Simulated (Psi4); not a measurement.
**GaHClO (SMILES [O][GaH][Cl]): UHF/STO-3G**

What is the vertical electron affinity of GaHClO at UHF/STO-3G? 

Program for the calculation: Psi4 1.11.

## (1) Starting point

GaHClO has 4 atoms, charge 0, and is taken as a doublet. As SMILES, `[O][GaH][Cl]`. Geometry: relaxed at PBE0-D4/def2-TZVP.

Bond lengths: O1–Ga2 1.796 Å, Ga2–Cl3 2.128 Å, Ga2–H4 1.543 Å. Angles: O1–Ga2–Cl3 112.7°, O1–Ga2–H4 122.7°, Cl3–Ga2–H4 124.6°.

## (2) The energy at UHF/STO-3G

job.dat reads:

```
memory 2.2 GB

molecule molecule1 {
  0 2
  O
  Ga 1 r2
  Cl 2 r3 1 a3
  H 2 r4 1 a4 3 d4

  r2 = 1.796336
  r3 = 2.127988
  a3 = 112.71711
  r4 = 1.542936
  a4 = 122.68972
  d4 = 179.95921
  units angstrom
  symmetry c1
  no_reorient
  no_com
}

set {
  basis         STO-3G
  reference     uhf
  puream        true
  e_convergence 1e-09
  d_convergence 1e-08
  scf_type      pk
  maxiter       100
}

e_tot, wfn = energy("hf", return_wfn=True)
oeprop(wfn, "MULLIKEN_CHARGES", "DIPOLE", "LOWDIN_CHARGES", title="HF")
```

Launch:

```
$ psi4 -n 1 job.dat job.out
```

job.out:

```text
Psi4 1.11 release

   => Loading Basis Set <=

    Name: STO-3G
    Role: ORBITAL
    Keyword: BASIS

         ---------------------------------------------------------
                                   SCF
                              UHF Reference
                        1 Threads,   2098 MiB Core
         ---------------------------------------------------------

  ==> Geometry <==

    Molecular point group: c1
    Full point group: C1

    Geometry (in Angstrom), charge = 0, multiplicity = 2:

       Center              X                  Y                   Z               Mass
    ------------   -----------------  -----------------  -----------------  -----------------
         O           -0.000007706509     0.556934613801    -1.803322465541    15.994914619570
         GA          -0.000007706509     0.556934613801    -0.006986465541    68.925573500000
         CL          -0.000007706509    -1.405970050015     0.814803172330    34.968852682000
         H            0.000916754605     1.855481100215     0.826336801918     1.007825032230

  Running in c1 symmetry.

  Rotational constants: A =      0.53708  B =      0.11750  C =      0.09641 [cm^-1]
  Rotational constants: A =  16101.19958  B =   3522.54959  C =   2890.23642 [MHz]
  Nuclear repulsion =  240.936490347664176

  Charge       = 0
  Multiplicity = 2
  Electrons    = 57
  Nalpha       = 29
  Nbeta        = 28

  ==> Algorithm <==

  SCF Algorithm Type is PK.
  DIIS enabled.
  MOM disabled.
  Fractional occupation disabled.
  Guess Type is SAD.
  Energy threshold   = 1.00e-09
  Density threshold  = 1.00e-08
  Integral threshold = 1.00e-12

  ==> Primary Basis <==

  Basis Set: STO-3G
    Blend: STO-3G
    Number of shells: 17
    Number of basis functions: 33
    Number of Cartesian functions: 34
    Spherical Harmonics?: true
    Max angular momentum: 2

  ==> Integral Setup <==

  Using in-core PK algorithm.
   Calculation information:
      Number of atoms:                   4
      Number of AO shells:              17
      Number of primitives:             51
      Number of atomic orbitals:        34
      Number of basis functions:        33

      Integral cutoff                 1.00e-12
      Number of threads:                 1

  Performing in-core PK
  Using 315282 doubles for integral storage.
  We computed 9297 shell quartets total.
  Whereas there are 11781 unique shell quartets.

  ==> DiskJK: Disk-Based J/K Matrices <==

    J tasked:                  Yes
    K tasked:                  Yes
    wK tasked:                  No
    Memory [MiB]:             1573
    Schwarz Cutoff:          1E-12

  Minimum eigenvalue in the overlap matrix is 3.1099895166E-01.
  Reciprocal condition number of the overlap matrix is 1.7782327841E-01.
    Using symmetric orthogonalization.

  ==> Pre-Iterations <==

  SCF Guess: Superposition of Atomic Densities via on-the-fly atomic UHF (no occupation information).

   -------------------------
    Irrep   Nso     Nmo
   -------------------------
     A         33      33
   -------------------------
    Total      33      33
   -------------------------

  ==> Iterations <==

                        Total Energy        Delta E     RMS |[F,P]|

   @UHF iter SAD: -2426.37694843521194   -2.42638e+03   0.00000e+00
   @UHF iter   1: -2429.39029725636146   -3.01335e+00   2.41695e-02 ADIIS/DIIS
   @UHF iter   2: -2429.27596825306046    1.14329e-01   2.69696e-02 ADIIS/DIIS
   @UHF iter   3: -2429.87943711588332   -6.03469e-01   4.35292e-03 ADIIS/DIIS
   @UHF iter   4: -2429.90360042024668   -2.41633e-02   1.73642e-03 ADIIS/DIIS
   @UHF iter   5: -2429.91214035614848   -8.53994e-03   1.62823e-03 ADIIS/DIIS
   @UHF iter   6: -2429.92878774809151   -1.66474e-02   1.14981e-03 ADIIS/DIIS
   @UHF iter   7: -2429.93376000401759   -4.97226e-03   9.22840e-04 ADIIS/DIIS
   @UHF iter   8: -2429.93648678909403   -2.72679e-03   6.69724e-04 ADIIS/DIIS
   @UHF iter   9: -2429.93633314919998    1.53640e-04   5.29864e-04 ADIIS/DIIS
   @UHF iter  10: -2429.93699841783200   -6.65269e-04   1.74301e-04 ADIIS/DIIS
   @UHF iter  11: -2429.93708770271269   -8.92849e-05   3.72293e-05 DIIS
   @UHF iter  12: -2429.93709089729418   -3.19458e-06   1.69739e-05 DIIS
   @UHF iter  13: -2429.93709154392218   -6.46628e-07   1.53957e-05 DIIS
   @UHF iter  14: -2429.93709214760202   -6.03680e-07   3.07999e-06 DIIS
   @UHF iter  15: -2429.93709218537970   -3.77777e-08   1.95361e-06 DIIS
   @UHF iter  16: -2429.93709219840139   -1.30217e-08   6.28179e-07 DIIS
   @UHF iter  17: -2429.93709220032315   -1.92176e-09   3.96338e-07 DIIS
   @UHF iter  18: -2429.93709220103710   -7.13953e-10   1.75787e-07 DIIS
   @UHF iter  19: -2429.93709220123765   -2.00544e-10   1.07372e-07 DIIS
   @UHF iter  20: -2429.93709220133269   -9.50422e-11   4.23604e-08 DIIS
   @UHF iter  21: -2429.93709220134724   -1.45519e-11   2.34482e-08 DIIS
   @UHF iter  22: -2429.93709220134997   -2.72848e-12   1.83665e-08 DIIS
   @UHF iter  23: -2429.93709220135224   -2.27374e-12   1.67961e-08 DIIS
   @UHF iter  24: -2429.93709220135543   -3.18323e-12   1.51548e-08 DIIS
   @UHF iter  25: -2429.93709220135952   -4.09273e-12   1.12297e-08 DIIS
   @UHF iter  26: -2429.93709220136680   -7.27596e-12   6.16867e-09 DIIS
  Energy and wave function converged.

  ==> Post-Iterations <==

   @Spin Contamination Metric:   1.904062900E-02
   @S^2 Expected:                7.500000000E-01
   @S^2 Observed:                7.690406290E-01
   @S   Expected:                5.000000000E-01
   @S   Observed:                5.000000000E-01

    Orbital Energies [Eh]
    ---------------------

    Alpha Occupied:

       1A   -374.665538     2A   -103.638575     3A    -46.735656
       4A    -41.957018     5A    -41.952648     6A    -41.951851
       7A    -20.263017     8A    -10.329639     9A     -7.773148
      10A     -7.768342    11A     -7.767915    12A     -5.834118
      13A     -3.980660    14A     -3.979220    15A     -3.977087
      16A     -1.265676    17A     -0.990047    18A     -0.555008
      19A     -0.537137    20A     -0.460191    21A     -0.441862
      22A     -0.438391    23A     -0.408851    24A     -0.408647
      25A     -0.386803    26A     -0.369976    27A     -0.357566
      28A     -0.346261    29A     -0.332666

    Alpha Virtual:

      30A      0.168957    31A      0.287214    32A      0.416070
      33A      0.574061

    Beta Occupied:

       1A   -374.665803     2A   -103.638478     3A    -46.735138
       4A    -41.957514     5A    -41.951546     6A    -41.950967
       7A    -20.233233     8A    -10.329511     9A     -7.772358
      10A     -7.768422    11A     -7.767944    12A     -5.832394
      13A     -3.981832    14A     -3.974894    15A     -3.973536
      16A     -1.083496    17A     -0.988068    18A     -0.544626
      19A     -0.443187    20A     -0.412756    21A     -0.411908
      22A     -0.403713    23A     -0.394791    24A     -0.383941
      25A     -0.357663    26A     -0.341716    27A     -0.339099
      28A     -0.322538

    Beta Virtual:

      29A      0.167610    30A      0.267024    31A      0.327864
      32A      0.460175    33A      0.607868

    Final Occupation by Irrep:
              A
    DOCC [    28 ]
    SOCC [     1 ]
    NA   [    29 ]
    NB   [    28 ]

  @UHF Final Energy: -2429.93709220136680

   => Energetics <=

    Nuclear Repulsion Energy =            240.9364903476641757
    One-Electron Energy =               -3882.9125796637558778
    Two-Electron Energy =                1212.0389971147251345
    Total Energy =                      -2429.9370922013667951

  UHF NO Occupations:
  HONO-2 :   27  A 1.9960456
  HONO-1 :   28  A 1.9955974
  HONO-0 :   29  A 1.0000000
  LUNO+0 :   30  A 0.0044026
  LUNO+1 :   31  A 0.0039544
  LUNO+2 :   32  A 0.0011237
  LUNO+3 :   33  A 0.0000578

Computation Completed

Properties will be evaluated at   0.000000,   0.000000,   0.000000 [a0]

Properties computed using the SCF density matrix

 Multipole Moments:

 ------------------------------------------------------------------------------------
     Multipole            Electronic (a.u.)      Nuclear  (a.u.)        Total (a.u.)
 ------------------------------------------------------------------------------------

 L = 1.  Multiply by 2.5417464519 to convert [e a0] to [Debye]
 Dipole X            :         -0.0012330            0.0009169           -0.0003161
 Dipole Y            :          1.5381306           -0.6152189            0.9229117
 Dipole Z            :         -0.1017218            0.0658202           -0.0359016
 Magnitude           :                                                    0.9236098

 ------------------------------------------------------------------------------------

	total time  =          1 seconds =       0.02 minutes

Properties will be evaluated at   0.000000,   0.000000,   0.000000 [a0]

Properties computed using the HF density matrix

 Multipole Moments:

 ------------------------------------------------------------------------------------
     Multipole            Electronic (a.u.)      Nuclear  (a.u.)        Total (a.u.)
 ------------------------------------------------------------------------------------

 L = 1.  Multiply by 2.5417464519 to convert [e a0] to [Debye]
 Dipole X            :         -0.0012330            0.0009169           -0.0003161
 Dipole Y            :          1.5381306           -0.6152189            0.9229117
 Dipole Z            :         -0.1017218            0.0658202           -0.0359016
 Magnitude           :                                                    0.9236098

 ------------------------------------------------------------------------------------
  Mulliken Charges: (a.u.)
   Center  Symbol    Alpha    Beta     Spin     Total
       1     O     4.67122  3.55508  1.11613 -0.22630
       2    GA    15.08984 15.23711 -0.14728  0.67305
       3    CL     8.69364  8.67887  0.01477 -0.37252
       4     H     0.54530  0.52893  0.01637 -0.07423

   Total alpha = 29.00000, Total beta = 28.00000, Total charge = -0.00000

  Lowdin Charges: (a.u.)
   Center  Symbol    Alpha    Beta     Spin     Total
       1     O     4.62553  3.52380  1.10173 -0.14932
       2    GA    15.19770 15.32431 -0.12661  0.47799
       3    CL     8.63400  8.62220  0.01180 -0.25620
       4     H     0.54277  0.52970  0.01308 -0.07247

  Total alpha = 29.00000, Total beta = 28.00000, Total charge =  0.00000

    Psi4 run time: 0:00:00.97
```

Wall time 2.1 s (1 thread of AMD EPYC 7R43 (Zen 3), shared host); peak memory 0.19 GiB.

## (3) The singlet anion: energy and forces at HF/STO-3G

calc.py reads:

```python
import psi4

psi4.set_memory(2200000000)
psi4.set_num_threads(1)
psi4.set_output_file('clgaho.out', False)

molecule = psi4.geometry("""
-1 1
O
Ga 1 1.796336
Cl 2 2.127988 1 112.71711
H 2 1.542936 1 122.68972 3 179.95921
units angstrom
symmetry c1
""")

options = {'basis': 'STO-3G', 'puream': True, 'e_convergence': 1e-09, 'd_convergence': 1e-08, 'scf_type': 'pk'}
psi4.set_options(options)

e_tot, wfn = psi4.gradient('scf', return_wfn=True)
print('gradient / Eh bohr^-1')
print(e_tot.np.round(6))
print(f'energy = {wfn.energy():.10f} Eh')
```

Launch:

```
$ python calc.py
```

clgaho.out:

```text
Psi4 1.11 release

gradient() will perform analytic gradient computation.

   => Loading Basis Set <=

    Name: STO-3G
    Role: ORBITAL
    Keyword: BASIS

         ---------------------------------------------------------
                                   SCF
                              RHF Reference
                        1 Threads,   2098 MiB Core
         ---------------------------------------------------------

  ==> Geometry <==

    Molecular point group: c1
    Full point group: C1

    Geometry (in Angstrom), charge = -1, multiplicity = 1:

       Center              X                  Y                   Z               Mass
    ------------   -----------------  -----------------  -----------------  -----------------
         O           -0.000007706509     0.556934613801    -1.803322465541    15.994914619570
         GA          -0.000007706509     0.556934613801    -0.006986465541    68.925573500000
         CL          -0.000007706509    -1.405970050015     0.814803172330    34.968852682000
         H            0.000916754605     1.855481100215     0.826336801918     1.007825032230

  Running in c1 symmetry.

  Rotational constants: A =      0.53708  B =      0.11750  C =      0.09641 [cm^-1]
  Rotational constants: A =  16101.19958  B =   3522.54959  C =   2890.23642 [MHz]
  Nuclear repulsion =  240.936490347664119

  Charge       = -1
  Multiplicity = 1
  Electrons    = 58
  Nalpha       = 29
  Nbeta        = 29

  ==> Algorithm <==

  SCF Algorithm Type is PK.
  DIIS enabled.
  MOM disabled.
  Fractional occupation disabled.
  Guess Type is SAD.
  Energy threshold   = 1.00e-09
  Density threshold  = 1.00e-08
  Integral threshold = 1.00e-12

  ==> Primary Basis <==

  Basis Set: STO-3G
    Blend: STO-3G
    Number of shells: 17
    Number of basis functions: 33
    Number of Cartesian functions: 34
    Spherical Harmonics?: true
    Max angular momentum: 2

  ==> Integral Setup <==

  Using in-core PK algorithm.
   Calculation information:
      Number of atoms:                   4
      Number of AO shells:              17
      Number of primitives:             51
      Number of atomic orbitals:        34
      Number of basis functions:        33

      Integral cutoff                 1.00e-12
      Number of threads:                 1

  Performing in-core PK
  Using 315282 doubles for integral storage.
  We computed 9297 shell quartets total.
  Whereas there are 11781 unique shell quartets.

  ==> DiskJK: Disk-Based J/K Matrices <==

    J tasked:                  Yes
    K tasked:                  Yes
    wK tasked:                  No
    Memory [MiB]:             1573
    Schwarz Cutoff:          1E-12

  Minimum eigenvalue in the overlap matrix is 3.1099895166E-01.
  Reciprocal condition number of the overlap matrix is 1.7782327841E-01.
    Using symmetric orthogonalization.

  ==> Pre-Iterations <==

  SCF Guess: Superposition of Atomic Densities via on-the-fly atomic UHF (no occupation information).

   -------------------------
    Irrep   Nso     Nmo
   -------------------------
     A         33      33
   -------------------------
    Total      33      33
   -------------------------

  ==> Iterations <==

                        Total Energy        Delta E     RMS |[F,P]|

   @RHF iter SAD: -2426.37694843521103   -2.42638e+03   0.00000e+00
   @RHF iter   1: -2429.45066413749601   -3.07372e+00   1.79594e-02 ADIIS/DIIS
   @RHF iter   2: -2429.73817942941014   -2.87515e-01   6.33505e-03 ADIIS/DIIS
   @RHF iter   3: -2429.75774717103150   -1.95677e-02   4.26030e-03 ADIIS/DIIS
   @RHF iter   4: -2429.77242996331233   -1.46828e-02   3.13348e-04 ADIIS/DIIS
   @RHF iter   5: -2429.77268837840484   -2.58415e-04   1.42885e-04 ADIIS/DIIS
   @RHF iter   6: -2429.77275047797912   -6.20996e-05   7.10602e-05 DIIS
   @RHF iter   7: -2429.77277289034510   -2.24124e-05   3.22147e-05 DIIS
   @RHF iter   8: -2429.77277796137014   -5.07103e-06   8.44563e-06 DIIS
   @RHF iter   9: -2429.77277820403697   -2.42667e-07   3.00976e-06 DIIS
   @RHF iter  10: -2429.77277825260353   -4.85666e-08   1.30217e-06 DIIS
   @RHF iter  11: -2429.77277826077716   -8.17363e-09   3.55512e-07 DIIS
   @RHF iter  12: -2429.77277826139698   -6.19821e-10   9.26332e-08 DIIS
   @RHF iter  13: -2429.77277826143018   -3.31966e-11   4.15926e-08 DIIS
   @RHF iter  14: -2429.77277826143836   -8.18545e-12   1.97942e-08 DIIS
   @RHF iter  15: -2429.77277826144245   -4.09273e-12   3.57594e-09 DIIS
  Energy and wave function converged.

  ==> Post-Iterations <==

    Orbital Energies [Eh]
    ---------------------

    Doubly Occupied:

       1A   -374.360087     2A   -103.348469     3A    -46.432042
       4A    -41.655554     5A    -41.648800     6A    -41.646181
       7A    -19.814290     8A    -10.049837     9A     -7.492792
      10A     -7.488919    11A     -7.488724    12A     -5.516129
      13A     -3.662351    14A     -3.661556    15A     -3.655864
      16A     -0.815548    17A     -0.742525    18A     -0.285246
      19A     -0.199691    20A     -0.164621    21A     -0.162026
      22A     -0.082236    23A     -0.077447    24A     -0.075703
      25A     -0.067513    26A     -0.026320    27A     -0.003837
      28A      0.001144    29A      0.040924

    Virtual:

      30A      0.477137    31A      0.579448    32A      0.746774
      33A      0.870099

    Final Occupation by Irrep:
              A
    DOCC [    29 ]
    NA   [    29 ]
    NB   [    29 ]

  @RHF Final Energy: -2429.77277826144245

   => Energetics <=

    Nuclear Repulsion Energy =            240.9364903476641189
    One-Electron Energy =               -3900.2540586187546978
    Two-Electron Energy =                1229.5447900096482954
    Total Energy =                      -2429.7727782614424541

Computation Completed

Properties will be evaluated at   0.000000,   0.000000,   0.000000 [a0]

Properties computed using the SCF density matrix

 Multipole Moments:

 ------------------------------------------------------------------------------------
     Multipole            Electronic (a.u.)      Nuclear  (a.u.)        Total (a.u.)
 ------------------------------------------------------------------------------------

 L = 1.  Multiply by 2.5417464519 to convert [e a0] to [Debye]
 Dipole X            :         -0.0008562            0.0009169            0.0000607
 Dipole Y            :          0.8566242           -0.6152189            0.2414054
 Dipole Z            :          0.6490775            0.0658202            0.7148977
 Magnitude           :                                                    0.7545564

 ------------------------------------------------------------------------------------

	total time  =          1 seconds =       0.02 minutes

         ------------------------------------------------------------
                                   SCF GRAD
         ------------------------------------------------------------

  ==> Geometry <==

    Molecular point group: c1
    Full point group: C1

    Geometry (in Angstrom), charge = -1, multiplicity = 1:

       Center              X                  Y                   Z               Mass
    ------------   -----------------  -----------------  -----------------  -----------------
         O           -0.000007706509     0.556934613801    -1.803322465541    15.994914619570
         GA          -0.000007706509     0.556934613801    -0.006986465541    68.925573500000
         CL          -0.000007706509    -1.405970050015     0.814803172330    34.968852682000
         H            0.000916754605     1.855481100215     0.826336801918     1.007825032230

  Nuclear repulsion =  240.936490347664119

  ==> Basis Set <==

  Basis Set: STO-3G
    Blend: STO-3G
    Number of shells: 17
    Number of basis functions: 33
    Number of Cartesian functions: 34
    Spherical Harmonics?: true
    Max angular momentum: 2

  ==> DirectJKGrad: Integral-Direct SCF Gradients <==

    Gradient:                    1
    J tasked:                  Yes
    K tasked:                  Yes
    wK tasked:                  No
    Integrals threads:           1
    Schwarz Cutoff:          1E-12

  -Total Gradient:
     Atom            X                  Y                   Z
    ------   -----------------  -----------------  -----------------
       1        0.000003659146     0.002265970587    -0.141326606245
       2       -0.000042602825    -0.060646926005     0.117508013478
       3       -0.000000480514     0.001989670045    -0.004178282856
       4        0.000039424193     0.056391285359     0.027996875611

	total time  =          0 seconds =       0.00 minutes
```

Standard output:

```text
gradient / Eh bohr^-1
[[ 4.00000e-06  2.26600e-03 -1.41327e-01]
 [-4.30000e-05 -6.06470e-02  1.17508e-01]
 [-0.00000e+00  1.99000e-03 -4.17800e-03]
 [ 3.90000e-05  5.63910e-02  2.79970e-02]]
energy = -2429.7727782614 Eh
```

Wall time 2.4 s (1 thread of AMD EPYC 7R43 (Zen 3), shared host); peak memory 0.19 GiB.

## (4) What came out

Level: UHF/STO-3G.

| quantity | value |
| --- | --- |
| doublet GaHClO: total energy | -2429.93709 Eh |
| doublet GaHClO: dipole moment | 2.35 D |
| doublet GaHClO: HOMO energy (highest over α and β) | -8.78 eV |
| doublet GaHClO: LUMO energy (lowest over α and β) | 4.56 eV |
| doublet GaHClO: ⟨S²⟩ | 0.769 |
| singlet anion: total energy | -2429.77278 Eh |
| singlet anion: HOMO energy | 1.11 eV |
| singlet anion: LUMO energy | 12.98 eV |
| singlet anion: HOMO–LUMO gap (to an unbound level, set by the basis) | 11.87 eV |
| singlet anion: largest force on an atom | 7.268 eV/Å |
| vertical electron affinity (to the singlet anion) | -4.471 eV |

In words: The anion lies 4.47 eV (103 kcal/mol) above the neutral: the electron isn't bound at this level, and such a value depends on the basis. Without diffuse functions anions come out too high. Hartree–Fock misses the correlation that binds many anions. In a minimal basis such a difference can be off by several eV, whatever the method. Mulliken charges (doublet GaHClO) run from -0.37 on Cl3 to +0.67 on Ga2; they depend strongly on the basis. The HOMO (singlet anion) lies at positive energy, 1.11 eV: the electron is unbound at this level or held by a compact basis; values depend on the basis.
